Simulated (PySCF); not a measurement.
**CH7N3OSi2: a tour of settings**

Which settings matter for CH7N3OSi2 (`N[Si@@H]1N[SiH2]N1C=O`), and how do bad ones show?

Computed with PySCF 2.14.0, with density-fitted response routines of our own, on a single molecule in the gas phase. Atoms count from 0, in the outputs and in this text.

## 1. Starting geometry

14 atoms, charge 0, multiplicity 1; geometry from: GFN2-xTB.

Bonds of the start (Å): N0–Si1 1.71, Si1–N2 1.75, N2–Si3 1.73, Si3–N4 1.76, N4–C5 1.33, C5–O6 1.21, N4–Si1 1.77, N0–H7 1.01, N0–H8 1.01, Si1–H9 1.46, N2–H10 1.00, Si3–H11 1.46, Si3–H12 1.46, C5–H13 1.11.

## 2. Nuclear shieldings: PBE0/pcSseg-1

The job: settings as JSON, then the geometry in Å.

```
{"job": {"kind": "nmr", "xc": "PBE0", "basis": "pcSseg-1"}, "charge": 0, "multiplicity": 1}
N      1.881898    -0.538916     0.981670
Si     0.768538    -0.674042    -0.313740
N      0.680501     0.718644    -1.370291
Si    -0.863346     1.319294    -0.866195
N     -0.806045    -0.064051     0.215529
C     -1.529406    -0.527253     1.224795
O     -1.218559    -1.475977     1.912211
H      2.826552    -0.864768     0.857536
H      1.526968    -0.837923     1.877996
H      0.656175    -1.925670    -1.050502
H      1.327705     1.067452    -2.052363
H     -1.928254     1.178237    -1.852690
H     -0.855458     2.586464    -0.145468
H     -2.467947     0.038037     1.399419
```

Method: GIAO PBE0/pcSseg-1 NMR shielding, non-relativistic, gas phase.

Command:

```sh
OMP_NUM_THREADS=1 python probes_run.py task.json out
```

One launch serves the whole session: the jobs run in the order shown.

The program printed:

```text
coarse grid: 12952 points
cycle   1  E = -860.0640545007  dE =  1.189e+00  |g| = 9.796e-01  |ddm| = 3.559e+00
cycle   2  E = -859.5556344039  dE =  5.084e-01  |g| = 1.849e+00  |ddm| = 2.262e+00
cycle   3  E = -860.2314126036  dE = -6.758e-01  |g| = 3.332e-01  |ddm| = 1.738e+00
cycle   4  E = -860.2525282075  dE = -2.112e-02  |g| = 9.843e-02  |ddm| = 3.011e-01
cycle   5  E = -860.2544035973  dE = -1.875e-03  |g| = 1.945e-02  |ddm| = 8.322e-02
cycle   6  E = -860.2544667570  dE = -6.316e-05  |g| = 8.739e-03  |ddm| = 2.047e-02
cycle   7  E = -860.2544826494  dE = -1.589e-05  |g| = 1.807e-03  |ddm| = 7.999e-03
cycle   8  E = -860.2544833154  dE = -6.661e-07  |g| = 5.310e-04  |ddm| = 2.111e-03
final grid: 116848 points
cycle   9  E = -860.2957850916  dE = -7.296e-06  |g| = 1.214e-02  |ddm| = 1.910e-02
cycle  10  E = -860.2957109347  dE =  7.416e-05  |g| = 2.309e-02  |ddm| = 2.342e-02
cycle  11  E = -860.2958123271  dE = -1.014e-04  |g| = 2.361e-03  |ddm| = 1.598e-02
cycle  12  E = -860.2958134124  dE = -1.085e-06  |g| = 2.557e-04  |ddm| = 1.838e-03
cycle  13  E = -860.2958134235  dE = -1.107e-08  |g| = 1.099e-04  |ddm| = 3.088e-04
cycle  14  E = -860.2958134261  dE = -2.564e-09  |g| = 3.062e-05  |ddm| = 1.097e-04
cycle  15  E = -860.2958134262  dE = -1.658e-10  |g| = 1.245e-05  |ddm| = 3.280e-05
converged SCF energy = -860.2958134262

GIAO shielding tensors (ppm)
atom      isotropic    diamagn.    paramagn.     s11        s22        s33       span
  0 N      232.809     318.362     -85.553    215.749    221.064    261.614     45.866
  1 Si     372.757     882.144    -509.387    339.135    383.692    395.443     56.308
  2 N      231.617     325.662     -94.045    199.544    219.290    276.018     76.474
  3 Si     376.834     881.844    -505.010    351.607    371.330    407.564     55.957
  4 N      128.076     337.372    -209.295     33.469    134.058    216.702    183.233
  5 C       19.472     244.106    -224.634    -72.452     34.418     96.449    168.901
  6 O     -121.065     401.781    -522.846   -398.144   -245.308    280.256    678.401
  7 H       30.753      29.772       0.982     24.404     25.849     42.008     17.604
  8 H       29.661      31.977      -2.316     22.123     27.067     39.793     17.670
  9 H       25.789      30.127      -4.338     21.877     23.941     31.549      9.672
 10 H       31.032      32.172      -1.140     24.036     26.081     42.977     18.940
 11 H       26.009      29.606      -3.596     22.942     23.376     31.709      8.767
 12 H       25.941      30.040      -4.099     22.833     23.376     31.614      8.781
 13 H       23.485      27.214      -3.729     19.408     23.367     27.680      8.272
```

Wall time 21 s (1 thread of Arm Neoverse V2, shared host); peak memory 0.75 GiB.

The references, computed at this level on geometries of the same kind, shield at (ppm): 1H TMS 31.72, 13C TMS 186.9, 29Si TMS 349.2, 15N NH3 267.7, 17O H2O 336.1. Their shielding less the atom's gives the shift. The references are single molecules in the gas phase, so shifts against H2O, NH3, PH3, H3PO4 or CFCl3 are not on the usual liquid scales and can be off by tens of ppm. Atoms listed in one row are averaged.

```tsv
atoms	environment	σ (ppm)	δ (ppm)	δ scaled to CDCl3
C5	amide carbonyl carbon	19.5	167.5	161.5
H13	hydrogen on an amide carbonyl carbon	23.49	8.23	7.87
H9	hydrogen on a silicon bonded to 3 N, in a 4-membered ring	25.79	5.93	–
H12	hydrogen on a silicon bonded to 2 N, in a 4-membered ring	25.94	5.78	–
H11	hydrogen on a silicon bonded to 2 N, in a 4-membered ring	26.01	5.71	–
H7, H8	hydrogen on a nitrogen bonded to Si	30.21	1.51	–
H10	hydrogen on a nitrogen bonded to 2 Si, in a 4-membered ring	31.03	0.69	–
N4	amide-type nitrogen	128.1	139.7	–
N2	nitrogen bonded to 2 Si, H, in a 4-membered ring	231.6	36.1	–
N0	nitrogen bonded to Si, 2 H	232.8	34.9	–
Si1	silicon bonded to 3 N, H, in a 4-membered ring	372.8	-23.6	–
Si3	silicon bonded to 2 N, 2 H, in a 4-membered ring	376.8	-27.7	–
O6	amide-type carbonyl oxygen	-121.1	457.1	–
```

The scaled column applies a straight-line fit of computed shieldings to shifts measured in CDCl3 (root-mean-square error 0.16 ppm for H, 1.9 ppm for C).

The run also stored atomic charges by several schemes (e):

```tsv
atoms	Mulliken	IAO	Hirshfeld	ESP fit
N0	-0.62	-0.85	-0.31	-1.02
Si1	1.04	1.24	0.46	1.11
N2	-0.78	-0.96	-0.34	-0.99
Si3	0.86	1.03	0.43	0.82
N4	-0.85	-0.73	-0.24	-0.65
C5	0.44	0.32	0.13	0.60
O6	-0.45	-0.50	-0.29	-0.58
```

Mayer bond orders: N0–Si1 1.09, Si1–N2 0.94, N2–Si3 1.01, Si3–N4 0.84, N4–C5 1.18, C5–O6 1.88, N4–Si1 0.78.

Ring of atoms Si1, N2, Si3, N4: NICS(0) -7.8, NICS(1) -2.4, NICS(1)zz 0.0 ppm (means of both faces).

## 3. Excited states and response: PBE0/def2-SVPD

The job, as its differences from that of step 2:

```diff
@@ -1,2 +1,2 @@
-{"job": {"kind": "nmr", "xc": "PBE0", "basis": "pcSseg-1"}, "charge": 0, "multiplicity": 1}
+{"job": {"kind": "uv", "xc": "PBE0", "basis": "def2-SVPD", "nstates": 6, "ntriplets": 2}, "charge": 0, "multiplicity": 1}
 N      1.881898    -0.538916     0.981670
```

Method: TDDFT PBE0/def2-SVPD, vertical, gas phase, core orbitals frozen in the response.

The program printed:

```text
coarse grid: 12952 points
cycle   1  E = -859.6940602024  dE =  1.139e+00  |g| = 9.382e-01  |ddm| = 5.181e+00
cycle   2  E = -859.1699843892  dE =  5.241e-01  |g| = 1.831e+00  |ddm| = 3.644e+00
cycle   3  E = -859.8577476402  dE = -6.878e-01  |g| = 3.103e-01  |ddm| = 2.635e+00
cycle   4  E = -859.8764168994  dE = -1.867e-02  |g| = 1.015e-01  |ddm| = 4.286e-01
cycle   5  E = -859.8785579919  dE = -2.141e-03  |g| = 1.890e-02  |ddm| = 1.416e-01
cycle   6  E = -859.8786308254  dE = -7.283e-05  |g| = 7.854e-03  |ddm| = 4.350e-02
cycle   7  E = -859.8786441626  dE = -1.334e-05  |g| = 1.761e-03  |ddm| = 1.316e-02
cycle   8  E = -859.8786448657  dE = -7.031e-07  |g| = 4.542e-04  |ddm| = 3.776e-03
final grid: 116848 points
cycle   9  E = -859.9799477271  dE = -8.765e-06  |g| = 1.158e-02  |ddm| = 8.261e-02
cycle  10  E = -859.9798746985  dE =  7.303e-05  |g| = 2.224e-02  |ddm| = 3.640e-02
cycle  11  E = -859.9799741072  dE = -9.941e-05  |g| = 2.279e-03  |ddm| = 2.187e-02
cycle  12  E = -859.9799751881  dE = -1.081e-06  |g| = 1.984e-04  |ddm| = 2.936e-03
cycle  13  E = -859.9799751955  dE = -7.444e-09  |g| = 1.123e-04  |ddm| = 5.954e-04
cycle  14  E = -859.9799751985  dE = -2.923e-09  |g| = 2.756e-05  |ddm| = 1.564e-04
cycle  15  E = -859.9799751986  dE = -1.569e-10  |g| = 1.101e-05  |ddm| = 5.638e-05
converged SCF energy = -859.9799751986

Static polarisability (au): isotropic 83.989, principal 69.834 86.543 95.590

Singlet excitations
state   eV       nm        f      main configurations
  1   5.4656    226.8   0.00148   H->L+1 0.57, H->L+2 0.16, H->L 0.14
  2   5.5721    222.5   0.01089   H-1->L 0.77, H->L 0.13
  3   5.9221    209.4   0.00229   H->L 0.66, H-1->L 0.16
  4   6.0597    204.6   0.00264   H-3->L 0.71, H-2->L 0.24
  5   6.1355    202.1   0.01362   H-2->L 0.65, H-3->L 0.22
  6   6.6862    185.4   0.04922   H-1->L+1 0.69, H->L+1 0.10, H-1->L+2 0.09

Triplet excitations (Tamm-Dancoff, eV): 4.9620 5.2964
```

It took 31 s on 1 thread of Arm Neoverse V2, shared host; peak memory 0.87 GiB.

Frontier orbitals and where they lie:

```tsv
orbital	eV	atoms
HOMO−3	-7.99	N4 19 %, N2 14 %, O6 14 %
HOMO−2	-7.91	N0 54 %, Si1 9 %, O6 8 %
HOMO−1	-7.57	N2 43 %, O6 18 %, N4 16 %
HOMO	-7.45	O6 59 %, C5 12 %, H13 6 %
LUMO	-0.63	Si3 28 %, Si1 15 %, H12 10 %
LUMO+1	0.17	C5 26 %, O6 17 %, Si1 11 %
LUMO+2	0.55	Si1 21 %, Si3 13 %, C5 13 %
```

With each of the 6 states as a Gaussian band of 0.4 eV half-width at 1/e, the curve within the window shown has maxima at 186 nm (ε 2,100) L/(mol cm). Beyond the last state computed it falls off for lack of states. The curve at chosen wavelengths:

```tsv
nm	ε (L/mol/cm)
177	1142
180	1634
183	1986
186	2098
189	1984
192	1743
195	1482
199	1210
202	1073
205	973
208	896
211	832
214	779
217	730
220	680
223	621
226	551
229	471
232	387
236	279
239	208
242	149
245	103
248	68
251	44
254	27
```

Further results of this job:

```tsv
property	computed
dipole moment (D)	3.74
polarisability (Å³)	12.45
HOMO–LUMO gap (eV)	6.82
−ε(HOMO) (eV)	7.45
```

[end of part 1 of 2]
